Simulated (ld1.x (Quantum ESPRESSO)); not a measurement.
# Pseudopotential generation for promethium: TM, LDA (PW92)

Aim: build the potential from the settings below, then test how well it stands in for the atom: other configurations, scattering, ghost states and the plane-wave cutoff that it needs.

Program: ld1.x (Quantum ESPRESSO) 7.5. Reference atom: LDA (PW92), scalar-relativistic, spherical and spin-unpolarised. All values are calculated.

**1. The design**

Typed settings, in words:

- element: promethium (Pm, Z = 61)
- type: norm-conserving Troullier–Martins (Kleinman–Bylander form)
- frozen core: [Xe]
- valence charge: 7
- reference configuration: 4f5 5d0 6s2 6p0
- partial waves: 6s (bound): rc 2.75 bohr; 6p (bound, empty): rc 3.45 bohr; 5d (bound, empty): rc 3.85 bohr; 4f (bound): rc 1.15 bohr
- local potential: all-electron potential smoothed inside 1.15 bohr (lloc = -1)
- core correction: a·sin(br)/r model core inside 0.70 bohr

An earlier all-electron run gives the scale for the radii.

All-electron outer shells of the reference configuration (LDA (PW92), scalar-relativistic, ld1.x):

```
shell  level (eV)  outermost node (bohr)  outermost maximum (bohr)
   5s      -41.99                   0.70                      1.29
   5p      -22.76                   0.75                      1.46
   6s       -3.68                   1.73                      3.68
   4f       -2.35                      –                      0.64
   5d       -1.95                   0.86                      2.23
   6p       -1.27                   2.09                      5.02
```

**2. Generating the potential**

Input file Pm.in:

```
 &input
   title='Pm', zed=61., rel=1, dft='PW', iswitch=3,
   config='[Xe] 4f5 5d0 6s2 6p0',
   nld=4, rlderiv=4.20, eminld=-2.0, emaxld=5.0, deld=0.02
 /
 &inputp
   pseudotype=2, tm=.true., lloc=-1, rcloc=1.15,
   nlcc=.true., rcore=0.70,
   file_pseudopw='Pm.UPF', file_wfcaegen='ae.wfc', file_wfcncgen='nc.wfc', file_beta='beta', file_chi='chi'
 /
4
6S  1  0   2.00   0.00  2.75  2.75  0.0
6P  2  1   0.00   0.00  3.45  3.45  0.0
5D  3  2   0.00   0.00  3.85  3.85  0.0
4F  4  3   5.00   0.00  1.15  1.15  0.0
 &test
   configts(1)='4f5 5d0 6s2 6p0'
 /
```

The run is started by

```sh
$ ld1.x < Pm.in > Pm.out
```

What the program wrote to Pm.out (without the banner and most projector matrices):

```text
     Program LD1 v.7.5
     --------------------------- All-electron run ----------------------------

     Pm
     scalar relativistic calculation

     atomic number is 61.00
     dft =PW   lsd =0 sic =0 latt =0  beta=0.20 tr2=1.0E-14
     Exchange-correlation= PW
                           (   1   4   0   0   0   0   0)
     mesh =1259 r(mesh) = 100.89962 a.u. xmin = -7.00 dx = 0.01250
     1 Ry =  13.60569312 eV, c = 137.03599908

     n l     nl                  e(Ry)          e(Ha)          e(eV)
     1 0     1S 1( 2.00)     -3305.9818     -1652.9909    -44980.1742
     2 0     2S 1( 2.00)      -537.5884      -268.7942     -7314.2626
     2 1     2P 1( 6.00)      -480.3005      -240.1503     -6534.8215
     3 0     3S 1( 2.00)      -117.1905       -58.5952     -1594.4576
     3 1     3P 1( 6.00)       -99.2018       -49.6009     -1349.7099
     4 0     4S 1( 2.00)       -23.2650       -11.6325      -316.5366
     4 1     4P 1( 6.00)       -17.3579        -8.6789      -236.1659
     3 2     3D 1(10.00)       -74.4882       -37.2441     -1013.4630
     5 0     5S 1( 2.00)        -3.0863        -1.5431       -41.9908
     5 1     5P 1( 6.00)        -1.6725        -0.8362       -22.7553
     4 2     4D 1(10.00)        -9.0138        -4.5069      -122.6390
     4 3     4F 1( 5.00)        -0.1724        -0.0862        -2.3452
     5 2     5D 1( 0.00)        -0.1432        -0.0716        -1.9480
     6 0     6S 1( 2.00)        -0.2703        -0.1352        -3.6781
     6 1     6P 1( 0.00)        -0.0931        -0.0465        -1.2661

     final scf error:  7.6E-15 reached in  28 iterations

     Etot =  -20027.031675 Ry,  -10013.515838 Ha, -272481.647137 eV

     Ekin =   21356.967900 Ry,   10678.483950 Ha,  290576.351282 eV
     Encl =  -48710.884856 Ry,  -24355.442428 Ha, -662745.351103 eV
     Eh   =    7769.987543 Ry,    3884.993771 Ha,  105716.066078 eV
     Exc  =    -443.102262 Ry,    -221.551131 Ha,   -6028.713394 eV

     normalization and overlap integrals

     s(1S/1S) =  1.000000  <r> =   0.0232  <r2> =    0.0007  r(max) =   0.0148
     s(2S/2S) =  1.000000  <r> =   0.0990  <r2> =    0.0116  r(max) =   0.0843
     s(2P/2P) =  1.000000  <r> =   0.0871  <r2> =    0.0093  r(max) =   0.0673
     s(3S/3S) =  1.000000  <r> =   0.2608  <r2> =    0.0777  r(max) =   0.2379
     s(3P/3P) =  1.000000  <r> =   0.2590  <r2> =    0.0777  r(max) =   0.2350
     s(4S/4S) =  1.000000  <r> =   0.5932  <r2> =    0.3972  r(max) =   0.5497
     s(4P/4P) =  1.000000  <r> =   0.6282  <r2> =    0.4489  r(max) =   0.5779
     s(3D/3D) =  1.000000  <r> =   0.2363  <r2> =    0.0657  r(max) =   0.1924
     s(5S/5S) =  1.000000  <r> =   1.4389  <r2> =    2.3320  r(max) =   1.2861
     s(5P/5P) =  1.000000  <r> =   1.6957  <r2> =    3.2751  r(max) =   1.4574
     s(4D/4D) =  1.000000  <r> =   0.6887  <r2> =    0.5507  r(max) =   0.6000
     s(4F/4F) =  1.000001  <r> =   1.0667  <r2> =    1.6213  r(max) =   0.6387
     s(5D/5D) =  1.000000  <r> =   3.2826  <r2> =   13.4367  r(max) =   2.2292
     s(6S/6S) =  1.000000  <r> =   4.3168  <r2> =   21.1722  r(max) =   3.6753
     s(6P/6P) =  1.000000  <r> =   5.9968  <r2> =   41.2479  r(max) =   5.0235

     ------------------------ End of All-electron run ------------------------

     --------------------- Generating NC pseudopotential ---------------------

      Generating local potential from pseudized AE potential:
      Matching radius rcloc =   1.1500

      Local pseudo, rcloc= 1.149 Estimated cut-off energy=    18.75 Ry

      Computing core charge for nlcc:

       r > 0.71 : true rho core
       r < 0.71 : rho core = a sin(br)/r    a=  66.21  b=   3.48

      Integrated core pseudo-charge :  28.25

      Wfc   6S  rcut= 2.757  Using Troullier-Martins method

      Wfc   6P  rcut= 3.453  Using Troullier-Martins method

      Wfc   5D  rcut= 3.816  Using Troullier-Martins method

      Wfc   4F  rcut= 1.149  Using Troullier-Martins method

     ------------------- End of pseudopotential generation -------------------

     [... the all-electron block is printed once more ...]


     Computing logarithmic derivative in   4.19082
     Computing logarithmic derivative in   4.19082
     Computing the partial wave expansion
     R is outside the sphere for l=    0 j= 0.00
     R is outside the sphere for l=    1 j= 0.00
     R is outside the sphere for l=    2 j= 0.00
     R is outside the sphere for l=    3 j= 0.00

     ---------------------- Testing the pseudopotential ----------------------

     Pm
     scalar relativistic calculation

     atomic number is 61.00   valence charge is  7.00
     dft =PW   lsd =0 sic =0 latt =0  beta=0.20 tr2=1.0E-14
     mesh =1259 r(mesh) = 100.89962 xmin = -7.00 dx = 0.01250

     n l     nl             e AE (Ry)        e PS (Ry)    De AE-PS (Ry)
     4 3     4F   1( 5.00)       -0.17237       -0.17232       -0.00005
     3 2     5D   1( 0.00)       -0.14317       -0.14317       -0.00000
     1 0     6S   1( 2.00)       -0.27034       -0.27033       -0.00000
     2 1     6P   1( 0.00)       -0.09306       -0.09306       -0.00000

     eps = 7.9E-15  iter =  7

     Etot =  -20027.031675 Ry,  -10013.515838 Ha, -272481.647137 eV
     Etotps =   -96.833194 Ry,     -48.416597 Ha,   -1317.482720 eV

     Ekin =     124.874944 Ry,      62.437472 Ha,    1699.010167 eV
     Encl =    -127.795720 Ry,     -63.897860 Ha,   -1738.749353 eV
     Ehrt =      28.217343 Ry,      14.108671 Ha,     383.916508 eV
     Ecxc =     -82.055456 Ry,     -41.027728 Ha,   -1116.421354 eV
     (Ecc =     -67.706753 Ry,     -33.853377 Ha,    -921.197304 eV)
     Epseu=     -40.074304 Ry,     -20.037152 Ha,    -545.238688 eV

     ---------------------- End of pseudopotential test ----------------------
```

Run time: 2 s. Hardware: 1 thread of Neoverse-V2, shared host. (Generation and the later configuration tests together.)

All-electron and pseudo partial waves u(r) = r·R(r), from the program's wave files:

| r (bohr) | 4f AE | 4f PS | 6p AE | 6p PS |
| --- | --- | --- | --- | --- |
| 0.192 | 0.2694 | 0.0719 | -0.0723 | 0.0042 |
| 0.385 | 0.7747 | 0.6012 | 0.0760 | 0.0163 |
| 0.578 | 0.9708 | 1.0610 | 0.0887 | 0.0341 |
| 0.770 | 0.9484 | 1.0089 | -0.0194 | 0.0545 |
| 0.962 | 0.8470 | 0.8514 | -0.1219 | 0.0745 |
| 1.155 | 0.7297 | 0.7297 | -0.1771 | 0.0916 |
| 1.348 | 0.6199 | 0.6199 | -0.1852 | 0.1047 |
| 1.540 | 0.5250 | 0.5250 | -0.1594 | 0.1141 |
| 1.732 | 0.4449 | 0.4449 | -0.1126 | 0.1216 |
| 1.925 | 0.3778 | 0.3778 | -0.0544 | 0.1294 |
| 2.118 | 0.3221 | 0.3221 | 0.0079 | 0.1397 |
| 2.310 | 0.2762 | 0.2762 | 0.0696 | 0.1546 |
| 2.502 | 0.2380 | 0.2380 | 0.1284 | 0.1759 |
| 2.695 | 0.2060 | 0.2060 | 0.1830 | 0.2043 |
| 2.888 | 0.1792 | 0.1792 | 0.2322 | 0.2391 |
| 3.080 | 0.1567 | 0.1567 | 0.2758 | 0.2769 |
| 3.272 | 0.1377 | 0.1377 | 0.3138 | 0.3138 |
| 3.465 | 0.1214 | 0.1214 | 0.3466 | 0.3466 |
| 3.658 | 0.1074 | 0.1074 | 0.3743 | 0.3743 |
| 3.850 | 0.0954 | 0.0954 | 0.3971 | 0.3971 |
| 4.043 | 0.0850 | 0.0850 | 0.4156 | 0.4156 |
| 4.235 | 0.0759 | 0.0759 | 0.4298 | 0.4298 |
| 4.428 | 0.0680 | 0.0680 | 0.4403 | 0.4403 |
| 4.620 | 0.0610 | 0.0610 | 0.4473 | 0.4473 |
| 4.812 | 0.0548 | 0.0548 | 0.4512 | 0.4512 |
| 5.005 | 0.0493 | 0.0493 | 0.4524 | 0.4524 |

(Part 1 of 2 ends here.)
